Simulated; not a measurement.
Here is an input file for C2H4F2Si, SMILES C=C[SiH](F)F. Write the same calculation for the Python package.

```yaml
crystal:
  periodic: [false, false, false]
  atoms:
    - { symbol: C, position_ang: [0.8535, -0.8052, -1.1139] }
    - { symbol: C, position_ang: [-0.2479, -0.5703, -0.3148] }
    - { symbol: Si, position_ang: [-0.4775, 0.7487, 0.9348] }
    - { symbol: F, position_ang: [0.513, 2.0216, 0.5096] }
    - { symbol: F, position_ang: [-1.9892, 1.1569, 0.9679] }
    - { symbol: H, position_ang: [1.68, -0.0986, -1.1108] }
    - { symbol: H, position_ang: [0.8342, -1.5738, -1.8397] }
    - { symbol: H, position_ang: [-1.0614, -1.2129, -0.3803] }
    - { symbol: H, position_ang: [-0.0161, 0.2874, 2.33] }
basis:
  gaussian: { orbitals: "6-31G*" }
hamiltonian:
  xc: pbe0
output:
  forces: true
```

The program run on that file:
```console
$ dft run input.yaml --threads 1 --pin off --max-ram 4096MiB --backend cpu --events-out ev --progress --plain --runs-dir out
Engine: dft, aarch64-unknown-linux-gnu
Functional definition: PBE0
  parameter a = 0.25
  parameter kappa = 0.804
  parameter beta = 0.06672455060314922
  exchange = (1 - a)*pbe_x(kappa = kappa, mu = beta*pi^2/3) + a*exact_x
  correlation = pbe_c(beta = beta)
831 factors; integrals over basis functions are off by at most 8.5e-4 eV
mean field evaluation 1: about -15436.5991 eV, gradient 4.8e1 eV
mean field evaluation 2: about -15434.9864 eV, gradient 5.9e1 eV
mean field evaluation 4: about -15441.0135 eV, gradient 1.5e0 eV
mean field evaluation 8: about -15441.2377 eV, gradient 4.6e-1 eV
mean field evaluation 16: about -15441.2382 eV, gradient 1.3e-5 eV
mean field -15441.23816274 eV, -567.4550360334 hartree, gradient 1.4e-5 eV, S^2 0.000000; 0 other end points of the search recorded, 0 dependent functions left out
the calculation of the forces begins
reference -15441.23818712 eV, -567.4550369294 hartree; 24, 24 occupied and 63, 63 virtual orbitals, 831 factors
Total energy: -15441.23818712 eV, -567.4550369294 hartree
Atom 0 at     0.853500    -0.805200    -1.113900 Å, force    -2.251158     1.811940     2.006611 eV/Å
Atom 1 at    -0.247900    -0.570300    -0.314800 Å, force     3.044786     0.616749    -1.212437 eV/Å
Atom 2 at    -0.477500     0.748700     0.934800 Å, force     3.437254     0.578990     0.369191 eV/Å
Atom 3 at     0.513000     2.021600     0.509600 Å, force    -1.394148    -1.317141     0.562308 eV/Å
Atom 4 at    -1.989200     1.156900     0.967900 Å, force    -1.121632     0.524910     0.055124 eV/Å
Atom 5 at     1.680000    -0.098600    -1.110800 Å, force     0.137322    -0.186713     0.009641 eV/Å
Atom 6 at     0.834200    -1.573800    -1.839700 Å, force     0.209405    -0.947415    -0.674631 eV/Å
Atom 7 at    -1.061400    -1.212900    -0.380300 Å, force    -1.556712    -1.552489    -0.340883 eV/Å
Atom 8 at    -0.016100     0.287400     2.330000 Å, force    -0.505118     0.471169    -0.774924 eV/Å
Dipole moment:     0.058665    -0.395035    -0.117839 e Å
```

`energy_c2h4f2si.py`:
```python
"""Single point of C2H4F2Si in a Gaussian basis."""

import dft as az
import numpy as np

GEOMETRY = """
C     0.85350   -0.80520   -1.11390
C    -0.24790   -0.57030   -0.31480
Si   -0.47750    0.74870    0.93480
F     0.51300    2.02160    0.50960
F    -1.98920    1.15690    0.96790
H     1.68000   -0.09860   -1.11080
H     0.83420   -1.57380   -1.83970
H    -1.06140   -1.21290   -0.38030
H    -0.01610    0.28740    2.33000
"""


def main() -> None:
    geometry = az.Crystal.molecule()
    for line in GEOMETRY.strip().splitlines():
        symbol, *xyz = line.split()
        geometry = geometry.atom(symbol, [float(v) for v in xyz])

    calculation = (
        geometry.calculation()
        .basis(gaussian="6-31G*")
        .functional("pbe0")
        .forces()
    )
    done = calculation.run()
    data = done.report

    for key in ("converged", "free_energy_ev", "reference_energy_ev", "n_frozen", "n_occupied", "n_virtual"):
        print(f"{key:22s} {data[key]}")

    symbols = [site.symbol for site in geometry.cartesian_sites]
    forces = np.array(data["forces_ev_ang"])
    print("largest force", round(float(np.linalg.norm(forces, axis=1).max()), 4), "eV/A, rms", round(float(np.sqrt((forces ** 2).mean())), 4))

    charges = data["charge_distribution"]
    print("dipole moment", round(4.803205 * float(np.linalg.norm(charges["dipole_moment_e_ang"])), 3), "D")
    print("Mulliken:", [(s, round(q, 3)) for s, q in zip(symbols, charges["mulliken_charges_e"])])


if __name__ == "__main__":
    main()
```

```console
$ python energy_c2h4f2si.py
converged              True
free_energy_ev         -15441.23818711596
reference_energy_ev    -15441.23818711596
n_frozen               0
n_occupied             [24, 24]
n_virtual              [63, 63]
largest force 3.5181 eV/A, rms 1.3443
dipole moment 2.0 D
Mulliken: [('C', -0.341), ('C', -0.371), ('Si', 0.995), ('F', -0.398), ('F', -0.357), ('H', 0.198), ('H', 0.192), ('H', 0.198), ('H', -0.116)]
```

Reading the output:
- Total energies depend on the basis set; only differences at equal settings carry meaning.
- The geometry is a force-field or estimated start, not a minimum of this method, and the basis set is short of its limit.
- Timing: 4.3 s on 1 thread of Arm Neoverse V1, with other jobs on the host, peak memory 0.23 GiB.

(Lines on the test bed's own set-up are left out of the output.)
